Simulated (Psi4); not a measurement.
**C4F6 (SMILES FC1=C(F)C(F)(F)C1(F)F) at TPSS/def2-SVP**

What is the vertical ionisation energy of C4F6 at TPSS/def2-SVP? 

The calculation is run with Psi4 1.11.

1 further run of the same task is left out (it didn't finish).

## Step 1: The system as given

The species is C4F6 (10 atoms), meant as a singlet with charge 0. As SMILES, `FC1=C(F)C(F)(F)C1(F)F`. Geometry: relaxed at PBE0-D4/def2-TZVP.

Bond lengths: F1–C2 1.301 Å, C2–C3 1.334 Å, C3–F4 1.301 Å, C3–C5 1.496 Å, C5–F6 1.340 Å, C5–F7 1.340 Å, C2–C8 1.496 Å, C5–C8 1.568 Å, C8–F9 1.340 Å, C8–F10 1.340 Å. Some angles: F1–C2–C3 135.0°, F1–C2–C8 130.6°, C3–C2–C8 94.5°, C2–C3–F4 135.0°, C2–C3–C5 94.5°, F4–C3–C5 130.6°, C3–C5–F6 116.5°, C3–C5–F7 116.5°, C3–C5–C8 85.5°, F6–C5–F7 107.6°.

## Step 2: Energy and gradient at TPSS/def2-SVP

Input file c4f6.json:

```json
{
 "schema_name": "qcschema_input",
 "schema_version": 1,
 "molecule": {
  "schema_name": "qcschema_molecule",
  "schema_version": 2,
  "symbols": ["F", "C", "C", "F", "C", "F", "F", "C", "F", "F"],
  "geometry": [-0.13628705, -4.37704034, 1.44305156, -0.16542662, -2.09721805, 0.52351083, -1.14579764, -1.01765531, -1.53339937, -2.46786894, -1.80952615, -3.44886356, -0.18375697, 1.56633729, -0.90618037, -1.93069539, 3.34194286, -0.44748715, 1.51512571, 2.55768762, -2.50180842, 0.96842795, 0.29778304, 1.51055258, 0.05028561, 1.16108553, 3.70754817, 3.49595554, 0.37660352, 1.65305682],
  "molecular_charge": 0,
  "molecular_multiplicity": 1,
  "fix_symmetry": "c1"
 },
 "driver": "gradient",
 "model": {
  "method": "tpss",
  "basis": "def2-SVP"
 },
 "keywords": {
  "puream": true,
  "e_convergence": 1e-09,
  "d_convergence": 1e-08,
  "scf_type": "pk",
  "dft_radial_points": 99,
  "dft_spherical_points": 590
 }
}
```

Run with:

```sh
$ psi4 --qcschema c4f6.json -n 1 --memory 2200MB
```

stdout:

```text
[...]
  Running in c1 symmetry.
[...]
  Nuclear repulsion =  597.085670754075636
[...]
  Multiplicity = 1
[...]
  Nalpha       = 39
  Nbeta        = 39
[...]
    Number of basis functions: 140
[...]
   @RKS iter   1:  -750.73564640735901    3.94567e-01   4.35914e-03 DIIS/ADIIS
[...]
   @RKS iter  12:  -750.89210904190259   -4.54747e-13   7.48617e-10 DIIS
[...]
    Orbital Energies [Eh]
    ---------------------
    Doubly Occupied:
       1A    -24.486843     2A    -24.486669     3A    -24.451223
       4A    -24.451215     5A    -24.451102     6A    -24.451093
       7A    -10.190785     8A    -10.190720     9A    -10.127467
      10A    -10.126886    11A     -1.205088    12A     -1.194969
      13A     -1.194346    14A     -1.183092    15A     -1.133942
      16A     -1.124208    17A     -0.867697    18A     -0.652464
      19A     -0.643694    20A     -0.575940    21A     -0.572234
      22A     -0.549088    23A     -0.543896    24A     -0.515040
      25A     -0.507481    26A     -0.506675    27A     -0.474447
      28A     -0.449006    29A     -0.428979    30A     -0.424918
      31A     -0.414968    32A     -0.396348    33A     -0.379791
      34A     -0.374509    35A     -0.367885    36A     -0.358596
[...]
  @RKS Final Energy:  -750.89210904190259
   => Energetics <=
    Nuclear Repulsion Energy =            597.0856707540756361
    One-Electron Energy =               -2227.3751038644059008
    Two-Electron Energy =                 963.9889802078073444
    DFT Exchange-Correlation Energy =     -84.5916561393796371
    Empirical Dispersion Energy =           0.0000000000000000
    VV10 Nonlocal Energy =                  0.0000000000000000
    Total Energy =                       -750.8921090419025859
[...]
 Multipole Moments:
 ------------------------------------------------------------------------------------
     Multipole            Electronic (a.u.)      Nuclear  (a.u.)        Total (a.u.)
 ------------------------------------------------------------------------------------
 L = 1.  Multiply by 2.5417464519 to convert [e a0] to [Debye]
 Dipole X            :         -0.0035427           -0.1947142           -0.1982569
 Dipole Y            :         -0.0084632           -0.4625295           -0.4709927
 Dipole Z            :         -0.0027684           -0.1499575           -0.1527258
 Magnitude           :                                                    0.5333527
[...]
  -Total Gradient:
     Atom            X                  Y                   Z
    ------   -----------------  -----------------  -----------------
       1       -0.000045346997     0.016325272312    -0.006309523091
       2       -0.005229044451     0.000502755003    -0.008956592827
       3        0.002200681077    -0.007683633532     0.006627784297
       4        0.009412082940     0.005918649534     0.013524696059
       5       -0.000238123004     0.005816244486    -0.002602120778
       6        0.010994204420    -0.010593479497    -0.003946092845
       7       -0.011398847684    -0.005498428140     0.009408964198
       8        0.003443719234     0.001782373160     0.005059618896
       9        0.006639816751    -0.005804419875    -0.013069502722
      10       -0.015754075575    -0.000705473907     0.000282008747
[...]
```

Wall time 68 s (1 thread of Intel Xeon 6975P-C (Granite Rapids), shared host); peak memory 1.1 GiB.

## Step 3: The doublet cation: a single-point energy at UTPSS/def2-SVP

Input file c4f6.inp:

```
memory 2200 MB

molecule system {
  1 2
  F     -0.072120    -2.316230     0.763630
  C     -0.087540    -1.109800     0.277030
  C     -0.606330    -0.538520    -0.811440
  F     -1.305940    -0.957560    -1.825060
  C     -0.097240     0.828870    -0.479530
  F     -1.021680     1.768480    -0.236800
  F      0.801770     1.353470    -1.323900
  C      0.512470     0.157580     0.799350
  F      0.026610     0.614420     1.961950
  F      1.849980     0.199290     0.874760
  symmetry c1
}

set {
  basis def2-SVP
  reference uks
  puream true
  e_convergence 1e-09
  d_convergence 1e-08
  scf_type pk
  dft_radial_points 99
  dft_spherical_points 590
  maxiter 100
}

e_tot, wfn = energy("tpss", return_wfn=True)
oeprop(wfn, "DIPOLE", "WIBERG_LOWDIN_INDICES", "MULLIKEN_CHARGES", title="TPSS")
```

Run with:

```sh
$ psi4 -n 1 c4f6.inp c4f6.out
```

c4f6.out, shortened:

```text
[...]
  Running in c1 symmetry.
[...]
  Nuclear repulsion =  597.085670725321961
[...]
  Multiplicity = 2
[...]
  Nalpha       = 39
  Nbeta        = 38
[...]
    Number of basis functions: 140
[...]
   @UKS iter   1:  -750.38972010701036    7.40493e-01   3.56119e-03 DIIS/ADIIS
[...]
   @UKS iter  30:  -750.49353554312449   -2.16005e-12   4.42832e-09 DIIS
[...]
   @S^2 Observed:                7.520634194E-01
[...]
  @UKS Final Energy:  -750.49353554312449
   => Energetics <=
    Nuclear Repulsion Energy =            597.0856707253219611
    One-Electron Energy =               -2208.5140931858186377
    Two-Electron Energy =                 945.0454122178034595
    DFT Exchange-Correlation Energy =     -84.1105253004313056
    Empirical Dispersion Energy =           0.0000000000000000
    VV10 Nonlocal Energy =                  0.0000000000000000
    Total Energy =                       -750.4935355431244943
[...]
 Multipole Moments:
 ------------------------------------------------------------------------------------
     Multipole            Electronic (a.u.)      Nuclear  (a.u.)        Total (a.u.)
 ------------------------------------------------------------------------------------
 L = 1.  Multiply by 2.5417464519 to convert [e a0] to [Debye]
 Dipole X            :         -0.2874135           -0.1947142           -0.4821277
 Dipole Y            :         -0.5697671           -0.4625295           -1.0322966
 Dipole Z            :         -0.1620531           -0.1499575           -0.3120106
 Magnitude           :                                                    1.1812849
[...]
  Mulliken Charges: (a.u.)
   Center  Symbol    Alpha    Beta     Spin     Total
       1     F     4.54617  4.43701  0.10917  0.01682
       2     C     2.98066  2.72799  0.25268  0.29135
       3     C     2.98065  2.72800  0.25266  0.29135
       4     F     4.54617  4.43700  0.10917  0.01683
       5     C     2.83527  2.82260  0.01267  0.34213
       6     F     4.57152  4.50042  0.07110 -0.07194
       7     F     4.56638  4.51199  0.05439 -0.07836
       8     C     2.83527  2.82259  0.01268  0.34214
       9     F     4.57154  4.50043  0.07111 -0.07196
      10     F     4.56636  4.51198  0.05438 -0.07834
[...]
```

It took 3.2 min on 1 thread of Intel Xeon 6975P-C (Granite Rapids), shared host; peak memory 1.1 GiB.

## Step 4: Results

Level: TPSS/def2-SVP.

```
                                          quantity          value
                        singlet C4F6: total energy  -750.89211 Eh
                       singlet C4F6: dipole moment         1.36 D
                         singlet C4F6: HOMO energy       -7.47 eV
                         singlet C4F6: LUMO energy       -1.58 eV
                       singlet C4F6: HOMO–LUMO gap        5.90 eV
            singlet C4F6: largest force on an atom     0.900 eV/Å
                      doublet cation: total energy  -750.49354 Eh
doublet cation: HOMO energy (highest over α and β)      -14.23 eV
 doublet cation: LUMO energy (lowest over α and β)      -14.10 eV
                              doublet cation: ⟨S²⟩          0.752
vertical ionisation energy (to the doublet cation)      10.846 eV
```

**Reading.** The vertical ionisation energy comes to 10.85 eV (1046 kJ/mol). The largest force (singlet C4F6) is 0.90 eV/Å: the shape isn't a stationary point for this species at this level. −ε(HOMO) before ionisation, 7.47 eV, is 3.37 eV below this ionisation energy.
